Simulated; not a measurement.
# CH2BrF: interaction energy of a dimer with the counterpoise correction

How strongly do two molecules of CH2BrF bind, and how much of that is basis error? A script is to give the interaction energy of a dimer with the counterpoise correction; the system is CH2BrF.

Computed with an electronic-structure code, driven from Python. Level of theory: PBE0+D4/def2-SVPD.

## (1) The system

Bond lengths: F1–C2 1.339 Å, C2–Br3 1.965 Å, C2–H4 1.135 Å, C2–H5 1.077 Å. Angles: F1–C2–Br3 112.9°, F1–C2–H4 104.2°, F1–C2–H5 109.2°, Br3–C2–H4 111.4°, Br3–C2–H5 108.5°, H4–C2–H5 110.7°.

No structure file is read: the coordinates are typed or built in the script.

## (2) The script

ch2brf_dimer.py

```python
# -*- coding: utf-8 -*-
"""Interaction energy of two CH2BrF molecules, with the counterpoise correction."""

import dft as az

FIRST = [
    ("F", (0.6967, 1.1538, 0.1688)),
    ("C", (0.1099, -0.0472, 0.0841)),
    ("Br", (-1.6159, 0.0105, -0.8547)),
    ("H", (0.8634, -0.6862, -0.4747)),
    ("H", (-0.0542, -0.4311, 1.0766)),
]
SECOND = [
    ("F", (-1.5888, 1.6273, 5.3782)),
    ("C", (-0.5951, 2.4663, 5.0579)),
    ("Br", (-0.132, 2.4081, 3.1486)),
    ("H", (-0.9869, 3.4887, 5.3573)),
    ("H", (0.2809, 2.2111, 5.6295)),
]

def energy(atoms, ghosts=()):
    molecule = az.Crystal.molecule()
    for symbol, xyz in atoms:
        molecule = molecule.atom(symbol, xyz)
    calc = (
        molecule.calculation()
        .basis(gaussian="def2-SVPD")
        .functional("pbe0", dispersion="d4")
    )
    deck = calc.input()
    if ghosts:
        deck = deck.set(az.key.basis.gaussian.ghost_atoms, [{"symbol": s, "position_ang": list(xyz)} for s, xyz in ghosts])
    return az.Session.from_dict(deck).plan().execute().report["free_energy_ev"]

# ghost atoms carry the functions of the partner
both = energy(FIRST + SECOND)
alone = energy(FIRST) + energy(SECOND)
ghosted = energy(FIRST, SECOND) + energy(SECOND, FIRST)
print(f"dimer {both:.6f} eV")
print(f"interaction, uncorrected   {96.485332 * (both - alone):8.3f} kJ/mol")
print(f"interaction, counterpoise  {96.485332 * (both - ghosted):8.3f} kJ/mol")
print(f"basis-set superposition    {96.485332 * (alone - ghosted):8.3f} kJ/mol")
```

## (3) What the engine is handed

The package turns the script's settings into the engine's input (first run):

```yaml
crystal:
  periodic: [false, false, false]
  atoms:
    - { symbol: F, position_ang: [0.6967, 1.1538, 0.1688] }
    - { symbol: C, position_ang: [0.1099, -0.0472, 0.0841] }
    - { symbol: Br, position_ang: [-1.6159, 0.0105, -0.8547] }
    - { symbol: H, position_ang: [0.8634, -0.6862, -0.4747] }
    - { symbol: H, position_ang: [-0.0542, -0.4311, 1.0766] }
    - { symbol: F, position_ang: [-1.5888, 1.6273, 5.3782] }
    - { symbol: C, position_ang: [-0.5951, 2.4663, 5.0579] }
    - { symbol: Br, position_ang: [-0.132, 2.4081, 3.1486] }
    - { symbol: H, position_ang: [-0.9869, 3.4887, 5.3573] }
    - { symbol: H, position_ang: [0.2809, 2.2111, 5.6295] }
basis:
  gaussian:
    orbitals: def2-SVPD
hamiltonian:
  xc: pbe0
  dispersion: d4
```

## (4) The run

Launch:

```bash
python ch2brf_dimer.py
```

The log of the run:

```text
dimer -147619.092511 eV
interaction, uncorrected     -7.817 kJ/mol
interaction, counterpoise    -6.165 kJ/mol
basis-set superposition       1.652 kJ/mol
```

Wall time 18 s (1 thread of Intel Xeon 6975P-C (Granite Rapids), shared host); peak memory 0.7 GiB.

## (5) What changed from run to run

The engine's inputs for some of the other runs:

Run 2, against run 1:

```diff
@@ -9,5 +8,0 @@
-    - { symbol: F, position_ang: [-1.5888, 1.6273, 5.3782] }
-    - { symbol: C, position_ang: [-0.5951, 2.4663, 5.0579] }
-    - { symbol: Br, position_ang: [-0.132, 2.4081, 3.1486] }
-    - { symbol: H, position_ang: [-0.9869, 3.4887, 5.3573] }
-    - { symbol: H, position_ang: [0.2809, 2.2111, 5.6295] }
```

Run 3, against run 1:

```diff
@@ -4,5 +3,0 @@
-    - { symbol: F, position_ang: [0.6967, 1.1538, 0.1688] }
-    - { symbol: C, position_ang: [0.1099, -0.0472, 0.0841] }
-    - { symbol: Br, position_ang: [-1.6159, 0.0105, -0.8547] }
-    - { symbol: H, position_ang: [0.8634, -0.6862, -0.4747] }
-    - { symbol: H, position_ang: [-0.0542, -0.4311, 1.0766] }
```

Run 4, against run 1:

```diff
@@ -9,5 +8,0 @@
-    - { symbol: F, position_ang: [-1.5888, 1.6273, 5.3782] }
-    - { symbol: C, position_ang: [-0.5951, 2.4663, 5.0579] }
-    - { symbol: Br, position_ang: [-0.132, 2.4081, 3.1486] }
-    - { symbol: H, position_ang: [-0.9869, 3.4887, 5.3573] }
-    - { symbol: H, position_ang: [0.2809, 2.2111, 5.6295] }
@@ -16,0 +12,6 @@
+    ghost_atoms:
+      - { symbol: F, position_ang: [-1.5888, 1.6273, 5.3782] }
+      - { symbol: C, position_ang: [-0.5951, 2.4663, 5.0579] }
+      - { symbol: Br, position_ang: [-0.132, 2.4081, 3.1486] }
+      - { symbol: H, position_ang: [-0.9869, 3.4887, 5.3573] }
+      - { symbol: H, position_ang: [0.2809, 2.2111, 5.6295] }
```

## (6) Run by run

One row for each of the 5 runs:

| run | system | ghost atoms | energy (eV) | SCF cycles | CPU time (s) |
| --- | --- | --- | --- | --- | --- |
| 1 | C2H4Br2F2 | not set | -147619.0925 | 17 | 6.6 |
| 2 | CH2BrF | not set | -73809.5058 | 16 | 1.1 |
| 3 | CH2BrF | not set | -73809.5057 | 16 | 1.1 |
| 4 | CH2BrF | a list of 5 | -73809.5151 | 16 | 4.3 |
| 5 | CH2BrF | a list of 5 | -73809.5135 | 16 | 4.2 |

Totals carry meaning only in balanced differences at one level of theory.

## (7) Results

```
                        quantity          value
 interaction energy, uncorrected  -7.817 kJ/mol
interaction energy, counterpoise  -6.165 kJ/mol
                   runs compared              5
```

What this shows: The counterpoise correction takes away 21 % of the apparent binding. Uncorrected it is -7.817 kJ/mol, with the counterpoise correction -6.165 kJ/mol; the difference, 1.65 kJ/mol, is the superposition error. The dimer is a generated trial pose of unrelaxed monomers, not a minimum, so the figure is no binding energy, and the basis set is small.
